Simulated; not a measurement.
# Ca2TaO2: one candidate of a structure search, part 4 of 4

Aim: relax a trial structure of Ca2TaO2 and see where it ends.

DFT PBE, scalar-relativistic, plane waves, PAW. Earlier steps stand in the parts before.

## 7. Changing settings: ecutrho_ratio 8, hubbard.sites [{species: Ta, l: d, u_eff: 5.0}], hubbard.double_counting fll

The input, input.yaml:

```yaml
crystal:
  lattice:
    - [-2.0192134918, 2.0192134918, 5.9155287845]
    - [2.0192134918, -2.0192134918, 5.9155287845]
    - [2.0192134918, 2.0192134918, -5.9155287845]
  atoms:
    - { symbol: Ca, position: [0.3560497302, 0.3560497302, 0.0] }
    - { symbol: Ca, position: [0.6439502698, 0.6439502698, 0.0] }
    - { symbol: Ta, position: [0.0, 0.0, 0.0] }
    - { symbol: O, position: [0.5, 0.0, 0.5] }
    - { symbol: O, position: [0.0, 0.5, 0.5] }
basis:
  ecutwfc: 420
  ecutrho_ratio: 8
kpoints:
  mp_grid: { grid: [14, 14, 14] }
hamiltonian:
  xc: pbe
  hubbard: { sites: [{ species: Ta, l: d, u_eff: 5.0 }], double_counting: fll }
scf:
  occupations: { method: gaussian, width: 0.1 }
output:
  forces: true
  eigenvalues: true
  stress: true
```

Run with:

```console
$ dft run input.yaml --threads 1 --pin off --max-ram 2560MiB --backend cpu --events-out ev --progress --plain --runs-dir out
```

The log of the run (excerpt; [...] marks lines left out):

```text
Warning: RAYON_NUM_THREADS=1 ignored (pool sized by the plan → 1); use --threads N
[...]
Ca: projections on atomic orbitals take those of the free atom [Ne] 3s2 3p6 4s2, of charge +0.00 (hamiltonian.pseudopotentials.projection_atoms); the dataset's partial waves leave at most 2.9e-7 of an orbital's norm unspanned inside its sphere
[...]
  atom   2  Ca     0.00000000     0.00000000     0.22302047
  atom   3  Ta    -0.00000000     0.00000000     0.00000000
  atom   4  O      0.00000000     0.00000000    -0.00000000
  atom   5  O     -0.00000000     0.00000000    -0.00000000
[...]
--- Stress (GPa, compression-positive) ---
        1.318168      -0.000000       0.000000
       -0.000000       1.318168       0.000000
       -0.000000       0.000000       1.219001
  P = ⅓ Tr σ = 1.2851 GPa (12.851 kbar)
--- Band table (eV; the first three rows and the last of 244) ---
[...]
Occupation matrices written to <dir>
```

Run time: 3 min. Hardware: 1 thread of Intel Xeon at 2.50GHz (Skylake/Cascade Lake), shared host; peak memory 1.2 GiB.

| run | ending | energy change | pressure (GPa) | gap (eV) | force (eV/Å) | cycles | time |
| --- | --- | --- | --- | --- | --- | --- | --- |
| step 6 | converged | 0 | 0.0 | 0.00 | 0.00 | - | 10 min |
| variant | converged | +1.12 eV/atom (Hubbard term changed: no physical gain or loss) | 1.3 | 0.00 | 0.22 | 11 | 3 min |

Changing the numerical grids, Hubbard U and double counting of the Hubbard term moves the energy by +1.12 eV/atom, and the pressure goes from 0.0 to 1.3 GPa and the largest force goes from 0.00 to 0.22 eV/Å. The U term adds an energy of its own, so the shift says nothing about which run is better.

## 8. Outcome

What follows sums up all 4 parts. Changes of volume or cell count from the first structure of part 1.

| quantity | value |
| --- | --- |
| symmetry at the end (tolerance 0.05 Å) | space group I4/mmm (No. 139) |
| conventional cell | a = 4.038 Å, b = 4.038 Å, c = 11.831 Å, α = 90.00°, β = 90.00°, γ = 90.00° |
| volume | 19.30 Å³/atom |
| energy over the elements (uncorrected; H, N, O, F and Cl as molecules) | -1.72 eV/atom |
| gap on the mesh | none (metal) |

**Reading.** The space group I4/mmm (No. 139) is kept, and the volume per atom grows by 36.3 % from the first guess. A negative formation energy is needed for stability but isn't enough; other structures and compounds were not set against it here. No finished test with a distortion of lower symmetry is shown, so the end may be a saddle point. The runs treat Ta without spin-orbit coupling. A spin-polarised run here lost its starting moments, which speaks against magnetism, though one start doesn't rule it out. Other magnetic orders were not searched.
